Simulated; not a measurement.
Consider an atomisation energy of CH7AlSiTe, SMILES [CH3][AlH][Te][SiH3] (the DFT code, driven from Python).

`ch7alsite_tae.py`
```python
# -*- coding: utf-8 -*-
'''Atomisation energy of CH7AlSiTe at the given geometry.'''

from collections import Counter

import dft

BASIS = 'def2-SVP'
XC = 'hf'


def single_point(molecule, charge=0, unpaired=0):
    calc = molecule.calculation().basis(gaussian=BASIS).functional(XC)
    if charge:
        calc = calc.charge(charge)
    if unpaired:
        calc = calc.spin('collinear', total=unpaired)
    return calc.run().report['free_energy_ev']

geometry_ang = [
    ('C', (-1.891, 0.9169, 0.5423)),
    ('Al', (-0.8865, -0.6865, 0.8989)),
    ('Te', (1.6119, -0.4819, 1.488)),
    ('Si', (2.2612, -0.3877, -0.9254)),
    ('H', (-2.9785, 0.6752, 0.2509)),
    ('H', (-1.9443, 1.6233, 1.4312)),
    ('H', (-1.4517, 1.5136, -0.3119)),
    ('H', (-1.5256, -2.1039, 0.756)),
    ('H', (1.507, 0.7682, -1.4904)),
    ('H', (3.6426, -0.2567, -1.0726)),
    ('H', (1.72, -1.6375, -1.5464)),
]
geometry = dft.Crystal.molecule()
for symbol, xyz in geometry_ang:
    geometry = geometry.atom(symbol, xyz)

# unpaired electrons of the ground-state atoms
unpaired = {'C': 2, 'Al': 1, 'Te': 2, 'Si': 2, 'H': 1}
counts = Counter(site.symbol for site in geometry.cartesian_sites)
atom_energy = {s: single_point(dft.Crystal.molecule().atom(s, (0, 0, 0)), 0, unpaired[s]) for s in counts}
whole = single_point(geometry, 0, 0)
for s, e in atom_energy.items():
    print(f'{s:2s} x{counts[s]}  {e:14.5f} eV')
print(f'CH7AlSiTe: {whole:.5f} eV')
split = sum(counts[s] * e for s, e in atom_energy.items()) - whole
print(f'atomisation energy (no zero-point term): {96.485332 * split:.1f} kJ/mol, {split / sum(counts.values()):.3f} eV an atom')
```

What does it cost to take this molecule apart into atoms?

2498.1 kJ/mol from the electronic energies, without the zero-point term.

What the script printed:

`python ch7alsite_tae.py` gives:
```text
C  x1     -1024.37889 eV
Al x1     -6579.42303 eV
Te x1     -7265.35339 eV
Si x1     -7857.37291 eV
H  x7       -13.58606 eV
CH7AlSiTe: -22847.52138 eV
atomisation energy (no zero-point term): 2498.1 kJ/mol, 2.354 eV an atom
```

What to keep in mind:
- The settings weren't tested for convergence.
- The geometry is a force-field or estimated start, not a minimum of this method, and the basis set is short of its limit. All parts are taken at fixed geometry, without zero-point energy.
- def2 sets replace the cores of elements past krypton by effective core potentials.
- Hartree-Fock leaves correlation out, so bond, atomisation and ionisation energies come out well too low.
- The spin-orbit lowering of heavy atoms is left out.
- Finished in 2.6 s on 1 thread of Intel(R) Xeon(R) Platinum 8488C (Sapphire Rapids), on a shared host, peak memory 0.29 GiB.

(A comment or docstring line of the script was reworded after the run, the code is as it ran; lines on the test bed's own set-up are left out of the output.)
